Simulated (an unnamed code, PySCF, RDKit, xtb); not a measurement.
**Isomers of C6H10Cl+, a sample narrowed down**

Which of a sample of isomers of C6H10Cl+ (charge +1) is the most stable in the gas at 298.15 K, and what are its properties? The sample is small against all isomers, and the most stable one of this formula need not be in it.

Plan: many cheap relaxations first (GFN2-xTB), then density-functional screening, relaxation at B3LYP-D3(BJ)/def2-SVP, vibrations (at GFN2-xTB) and a final energy. The numbers are computed, not measured.

1 further run of the same task is left out (set aside as unsound or not needed).

### 1 Possible bonding patterns

Isomers were taken from a list of plausible structures; this is a sample, not all of them. That gives 8 candidates.

```
label                     SMILES     spin
 c161             C=C[C+](C)CCCl  singlet
 c210           C[C+](C)/C=C/CCl  singlet
 c287            C[C+](CCl)C1CC1  singlet
 c322             C=C[C+](CC)CCl  singlet
 c366              ClC[C+]1CCCC1  singlet
 c543         C/C=C(\Cl)[C+](C)C  singlet
 c623  C[C+](C)[C@@H]1C[C@@H]1Cl  singlet
 c748        C[C+]1CC[C@H](Cl)C1  singlet
```

Candidates are built by distance geometry, with a force field where one applies, in up to four conformers (letters a to d).

### 2 Search with GFN2-xTB

All 17 starts are relaxed the same way. One of them, c161c (taken from a list of plausible isomers, embedded by distance geometry and MMFF94), in full:

Input file start.xyz:

```xyz
17
c161c
C     -1.356277    -1.055485     1.699643
C     -1.213281    -0.217165     0.701614
C     -0.922143    -0.664572    -0.679220
C     -0.893180    -2.144237    -1.070750
C     -0.622361     0.382415    -1.749796
C      0.812685     0.798441    -1.795314
Cl     1.843635    -0.492199    -2.516302
H     -1.273657    -2.151955     1.631116
H     -1.509550    -0.653139     2.730947
H     -1.274929     0.836622     0.859363
H     -1.756490    -2.631013    -0.762034
H     -0.852368    -2.247487    -2.149346
H     -0.000182    -2.560099    -0.678543
H     -1.025028     0.017614    -2.706350
H     -1.239906     1.275608    -1.483218
H      1.212672     1.065607    -0.841909
H      0.916010     1.633478    -2.409033
```

Run with:

```bash
$ xtb start.xyz --gfn 2 --opt --chrg 1
```

Output, shortened:

```text
* xtb version 6.7.1
[...]
          :  # basis functions                  44          :
[...]
          :  # electrons                        40          :
[...]
          :  Hamiltonian                  GFN2-xTB          :
[...]
          :  net charge                          1          :
          :  unpaired electrons                  0          :
[...]
   *** convergence criteria satisfied after 18 iterations ***
[...]
   *** GEOMETRY OPTIMIZATION CONVERGED AFTER 24 ITERATIONS ***
[...]
   *** convergence criteria satisfied after 3 iterations ***
[...]
         ::                     SUMMARY                     ::
         :::::::::::::::::::::::::::::::::::::::::::::::::::::
         :: total energy             -21.999477132438 Eh    ::
         :: gradient norm              0.000773427090 Eh/a0 ::
         :: HOMO-LUMO gap              1.595301183533 eV    ::
         ::.................................................::
         :: SCC energy               -22.300325697606 Eh    ::
         :: -> isotropic ES            0.092478628736 Eh    ::
         :: -> anisotropic ES         -0.022733408001 Eh    ::
         :: -> anisotropic XC          0.013878035375 Eh    ::
         :: -> dispersion             -0.010675646006 Eh    ::
         :: repulsion energy           0.300848565168 Eh    ::
         :: add. restraining           0.000000000000 Eh    ::
         :: total charge               1.000000000000 e     ::
         :::::::::::::::::::::::::::::::::::::::::::::::::::::
[...]
        20        2.0000           -0.5754024             -15.6575 (HOMO)
        21                         -0.5167762             -14.0622 (LUMO)
[...]
          | TOTAL ENERGY              -21.999477132438 Eh   |
          | GRADIENT NORM               0.000773427090 Eh/α |
          | HOMO-LUMO GAP               1.595301183533 eV   |
           -------------------------------------------------
[...]
```

### 3 What the search left

17 of the 17 relaxations converged. 17 distinct structures remain:

```
label  start                          SMILES after     spin  energy (kcal/mol)
c748a  drawn                   C[C+]1CC[C@H](Cl)C1  singlet                0.0
c748b  drawn                   C[C+]1CC[C@H](Cl)C1  singlet                2.3
c748c  drawn                   C[C+]1CC[C@H](Cl)C1  singlet                2.6
c366a  drawn  [Cl][CH2][C]1[CH2][CH2][CH2][CH2]1 ‡  singlet                5.7
c543a  drawn                    C/C=C(\Cl)[C+](C)C  singlet               12.0
c623a  drawn             C[C+](C)[C@@H]1C[C@@H]1Cl  singlet               14.5
c210b  drawn                      C[C+](C)/C=C/CCl  singlet               18.3
c210a  drawn                      C[C+](C)/C=C/CCl  singlet               18.5
c287a  drawn                       C[C+](CCl)C1CC1  singlet               21.1
c161c  drawn                        C=C[C+](C)CCCl  singlet               26.4
c161b  drawn                        C=C[C+](C)CCCl  singlet               26.7
c161d  drawn                        C=C[C+](C)CCCl  singlet               29.5
c161a  drawn                        C=C[C+](C)CCCl  singlet               31.6
c322a  drawn                        C=C[C+](CC)CCl  singlet               32.1
c322b  drawn                        C=C[C+](CC)CCl  singlet               32.5
c322d  drawn                        C=C[C+](CC)CCl  singlet               32.6
c322c  drawn                        C=C[C+](CC)CCl  singlet               33.0
```

‡ marks the bonded skeleton alone, with all bonds drawn single: no Lewis structure was assigned that passes a check against the bond lengths.

### 4 Second filter: single points

A choice of the minima (the low ones first, few conformers of a pattern, up to a cap) and the lowest that fell apart get a single point at r2SCAN-D4/def2-SVP on the tight-binding geometry, and one at HF/STO-3G for comparison. The lowest singlets are also tried as triplets at the same geometry (label ending in t). Within 30 kcal/mol but not screened, among others: c748c, c161d. The first, c748a:

Input file input.yaml:

```yaml
crystal:
  periodic: [false, false, false]
  atoms:
    - symbol: C
      position_ang: [0.141554, -0.157558, 1.589161]
    - symbol: C
      position_ang: [0.260088, -0.156045, 0.149009]
    - symbol: C
      position_ang: [0.746568, 0.959984, -0.640170]
    - symbol: C
      position_ang: [0.970546, 0.419714, -2.054254]
    - symbol: C
      position_ang: [-0.042339, -0.718478, -2.152185]
    - symbol: C
      position_ang: [-0.109805, -1.265979, -0.718002]
    - symbol: Cl
      position_ang: [-1.676749, -0.079004, -2.576243]
    - symbol: H
      position_ang: [-0.625842, -0.839296, 1.952895]
    - symbol: H
      position_ang: [0.008964, 0.843943, 1.998604]
    - symbol: H
      position_ang: [1.091638, -0.517245, 2.006271]
    - symbol: H
      position_ang: [1.576788, 1.515580, -0.200626]
    - symbol: H
      position_ang: [-0.095656, 1.671948, -0.666208]
    - symbol: H
      position_ang: [1.982572, 0.025121, -2.153634]
    - symbol: H
      position_ang: [0.821849, 1.172414, -2.823526]
    - symbol: H
      position_ang: [0.204969, -1.469220, -2.899456]
    - symbol: H
      position_ang: [0.619789, -2.076124, -0.590893]
    - symbol: H
      position_ang: [-1.077682, -1.708642, -0.462654]
basis:
  gaussian:
    orbitals: def2-SVP
total_charge: 1
hamiltonian:
  xc: {name: r2SCAN}
  dispersion: d4
scf:
  lower_state_search: "off"
```

Run with:

```bash
$ dft run input.yaml --threads 4 --pin off --max-ram 7830MiB --events-out events.jsonl --progress --plain --runs-dir runs
```

Output, shortened:

```text
Warning: RAYON_NUM_THREADS=4 ignored (pool sized by the plan → 4); use --threads N
Functional definition: r2SCAN
  name "r2SCAN"
[...]
1723 factors; their error is unknown
[...]
mean field -18886.73673298 eV, -694.0747730469 hartree, gradient 3.5e-6 eV, S^2 0.000000; 0 other end points of the search recorded, 0 dependent functions left out
reference -18886.73674315 eV, -694.0747734209 hartree; 31, 31 occupied and 121, 121 virtual orbitals, 1723 factors
Total energy: -18886.84051775 eV, -694.0785870670 hartree
Checks for a lower state left out: stability, starts, cluster_reference, orbital_swaps, neighbouring_geometries, increment
```

Run time: 2.1 s. Hardware: 4 threads of Arm Neoverse V2, shared host; peak memory 0.22 GiB.

Relative energies in kcal/mol, each column from its lowest structure that stays in one piece:

```
 label                                SMILES     spin  GFN2-xTB  HF/STO-3G  r2SCAN-D4/def2-SVP
 c748a                   C[C+]1CC[C@H](Cl)C1  singlet       0.0        0.0                 0.0
 c543a                    C/C=C(\Cl)[C+](C)C  singlet      12.0       28.0                 2.4
 c748b                   C[C+]1CC[C@H](Cl)C1  singlet       2.3        2.4                 3.9
 c210b                      C[C+](C)/C=C/CCl  singlet      18.3       28.3                 6.7
 c210a                      C[C+](C)/C=C/CCl  singlet      18.5       30.4                 9.0
 c366a  [Cl][CH2][C]1[CH2][CH2][CH2][CH2]1 ‡  singlet       5.7        8.7                10.2
 c623a             C[C+](C)[C@@H]1C[C@@H]1Cl  singlet      14.5       37.7                14.0
 c161c                        C=C[C+](C)CCCl  singlet      26.4       37.9                15.8
 c161b                        C=C[C+](C)CCCl  singlet      26.7       39.0                16.4
 c287a                       C[C+](CCl)C1CC1  singlet      21.1       38.1                17.7
c543at                    C/C=C(\Cl)[C+](C)C  triplet         –          –                51.1
c748at                   C[C+]1CC[C@H](Cl)C1  triplet         –          –                80.6
```

‡ marks the bonded skeleton alone, with all bonds drawn single: no Lewis structure was assigned that passes a check against the bond lengths.

### 5 Refinement at B3LYP-D3(BJ)/def2-SVP

6 candidates are relaxed at B3LYP-D3(BJ)/def2-SVP (chosen among the lowest in one piece, one conformer a pattern). The first, c748a:

Input file input.yaml:

```yaml
crystal:
  periodic: [false, false, false]
  atoms:
    - {symbol: C, position_ang: [0.141554, -0.157558, 1.589161]}
    - {symbol: C, position_ang: [0.260088, -0.156045, 0.149009]}
    - {symbol: C, position_ang: [0.746568, 0.959984, -0.640170]}
    - {symbol: C, position_ang: [0.970546, 0.419714, -2.054254]}
    - {symbol: C, position_ang: [-0.042339, -0.718478, -2.152185]}
    - {symbol: C, position_ang: [-0.109805, -1.265979, -0.718002]}
    - {symbol: Cl, position_ang: [-1.676749, -0.079004, -2.576243]}
    - {symbol: H, position_ang: [-0.625842, -0.839296, 1.952895]}
    - {symbol: H, position_ang: [0.008964, 0.843943, 1.998604]}
    - {symbol: H, position_ang: [1.091638, -0.517245, 2.006271]}
    - {symbol: H, position_ang: [1.576788, 1.515580, -0.200626]}
    - {symbol: H, position_ang: [-0.095656, 1.671948, -0.666208]}
    - {symbol: H, position_ang: [1.982572, 0.025121, -2.153634]}
    - {symbol: H, position_ang: [0.821849, 1.172414, -2.823526]}
    - {symbol: H, position_ang: [0.204969, -1.469220, -2.899456]}
    - {symbol: H, position_ang: [0.619789, -2.076124, -0.590893]}
    - {symbol: H, position_ang: [-1.077682, -1.708642, -0.462654]}
basis:
  gaussian: {orbitals: def2-SVP}
hamiltonian: {xc: {name: B3LYP}, dispersion: d3bj}
scf: {lower_state_search: "off"}
total_charge: 1
relax: {f_tol: 0.006}
```

Run with:

```bash
$ dft run input.yaml --threads 4 --pin off --max-ram 7830MiB --events-out events.jsonl --progress --plain --runs-dir runs
```

Output, shortened:

```text
Warning: RAYON_NUM_THREADS=4 ignored (pool sized by the plan → 4); use --threads N
[...]
Functional definition: B3LYP
  name "B3LYP"
[...]
1727 factors; integrals over basis functions are off by at most 3.1e-4 eV
[...]
mean field -18891.84495074 eV, -694.2624965873 hartree, gradient 3.3e-6 eV, S^2 0.000000; 0 other end points of the search recorded, 0 dependent functions left out
[...]
Atom 13 at     0.897211     1.154660    -2.854764 Å, force    -0.000015    -0.000164    -0.000101 eV/Å
Atom 14 at     0.135230    -1.463845    -2.923937 Å, force     0.000471     0.000117     0.000009 eV/Å
Atom 15 at     0.739160    -1.966807    -0.592415 Å, force     0.001160    -0.000047     0.000928 eV/Å
Atom 16 at    -1.018320    -1.830536    -0.436103 Å, force     0.000257    -0.000215    -0.000348 eV/Å
Dipole moment:     0.759802    -0.134639     1.073824 e Å
Checks for a lower state left out: stability, starts, cluster_reference, orbital_swaps, neighbouring_geometries, increment
```

Run time: 26 s. Hardware: 4 threads of Arm Neoverse V2, shared host; peak memory 0.43 GiB.

Energy change by step (eV): 0.0000, -0.0630, -0.0772, -0.0808, -0.0745, -0.0840, -0.0841, -0.0841, -0.0843, -0.0843, -0.0843, -0.0843, -0.0843.

After the run. Some bond lengths: C1–C2 1.457 Å, C2–C3 1.461 Å, C3–C4 1.538 Å, C4–C5 1.534 Å, C2–C6 1.470 Å, C5–C6 1.540 Å, C5–Cl7 1.807 Å, C1–H8 1.099 Å, C1–H9 1.100 Å, C1–H10 1.115 Å, C3–H11 1.102 Å, C3–H12 1.122 Å, C4–H13 1.103 Å, C4–H14 1.096 Å, C5–H15 1.095 Å, C6–H16 1.118 Å. Some angles: C1–C2–C3 125.2°, C1–C2–C6 125.2°, C3–C2–C6 109.6°, C2–C3–C4 106.3°, C3–C4–C5 102.6°, C4–C5–C6 102.9°, C4–C5–Cl7 110.8°, C6–C5–Cl7 108.4°, C2–C6–C5 105.7°, C2–C1–H8 113.3°.

### 6 After refinement

```
label     spin  r2SCAN-D4/def2-SVP (kcal/mol)  B3LYP-D3(BJ)/def2-SVP, relaxed (kcal/mol)  time
c748a  singlet                            0.0                                        0.0  26 s
c543a  singlet                            2.4                                        0.7  26 s
c210b  singlet                            6.7                                        4.2  14 s
c366a  singlet                           10.2                                        7.3  38 s
c161c  singlet                           15.8                                       11.3  29 s
c623a  singlet                           14.0                                       13.8  41 s
```

c748a: Some bond lengths: C1–C2 1.457 Å, C2–C3 1.461 Å, C3–C4 1.538 Å, C4–C5 1.534 Å, C2–C6 1.470 Å, C5–C6 1.540 Å, C5–Cl7 1.807 Å, C1–H8 1.099 Å, C1–H9 1.100 Å, C1–H10 1.115 Å, C3–H11 1.102 Å, C3–H12 1.122 Å, C4–H13 1.103 Å, C4–H14 1.096 Å, C5–H15 1.095 Å, C6–H16 1.118 Å. Some angles: C1–C2–C3 125.2°, C1–C2–C6 125.2°, C3–C2–C6 109.6°, C2–C3–C4 106.3°, C3–C4–C5 102.6°, C4–C5–C6 102.9°, C4–C5–Cl7 110.8°, C6–C5–Cl7 108.4°, C2–C6–C5 105.7°, C2–C1–H8 113.3°.

c543a: Bond lengths: C1–C2 1.465 Å, C2–C3 1.383 Å, C3–C4 1.420 Å, C4–C5 1.480 Å, C4–C6 1.477 Å, C3–Cl7 1.741 Å, C1–H8 1.108 Å, C1–H9 1.108 Å, C1–H10 1.095 Å, C2–H11 1.093 Å, C5–H12 1.093 Å, C5–H13 1.106 Å, C5–H14 1.106 Å, C6–H15 1.106 Å, C6–H16 1.106 Å, C6–H17 1.096 Å. Some angles: C1–C2–C3 127.1°, C2–C3–C4 122.6°, C2–C3–Cl7 119.2°, C4–C3–Cl7 118.2°, C3–C4–C5 123.9°, C3–C4–C6 119.4°, C5–C4–C6 116.7°, C1–C2–H11 116.2°, C3–C2–H11 116.7°, C2–C1–H8 108.9°.

c210b: Bond lengths: C1–C2 1.473 Å, C2–C3 1.488 Å, C2–C4 1.413 Å, C4–C5 1.372 Å, C5–C6 1.474 Å, C6–Cl7 1.773 Å, C1–H8 1.108 Å, C1–H9 1.108 Å, C1–H10 1.096 Å, C3–H11 1.103 Å, C3–H12 1.103 Å, C3–H13 1.097 Å, C4–H14 1.093 Å, C5–H15 1.097 Å, C6–H16 1.108 Å, C6–H17 1.108 Å. Some angles: C1–C2–C3 117.7°, C1–C2–C4 118.9°, C3–C2–C4 123.4°, C2–C4–C5 123.6°, C4–C5–C6 125.8°, C5–C6–Cl7 116.5°, C2–C1–H8 108.9°, C2–C1–H9 108.9°, C2–C1–H10 114.2°, C2–C3–H11 110.6°.

c366a: Some bond lengths: C1–C2 1.478 Å, C2–C3 1.463 Å, C3–C4 1.540 Å, C4–C5 1.540 Å, C2–C6 1.470 Å, C5–C6 1.544 Å, C1–Cl7 1.817 Å, C1–H8 1.098 Å, C1–H9 1.096 Å, C3–H10 1.100 Å, C3–H11 1.123 Å, C4–H12 1.097 Å, C4–H13 1.102 Å, C5–H14 1.097 Å, C5–H15 1.102 Å, C6–H16 1.114 Å. Some angles: C1–C2–C3 124.4°, C1–C2–C6 125.2°, C3–C2–C6 110.4°, C2–C1–Cl7 96.5°, C2–C3–C4 105.5°, C3–C4–C5 102.7°, C4–C5–C6 103.4°, C2–C6–C5 105.7°, C2–C1–H8 114.2°, C2–C1–H9 114.8°.

[end of part 1 of 3]
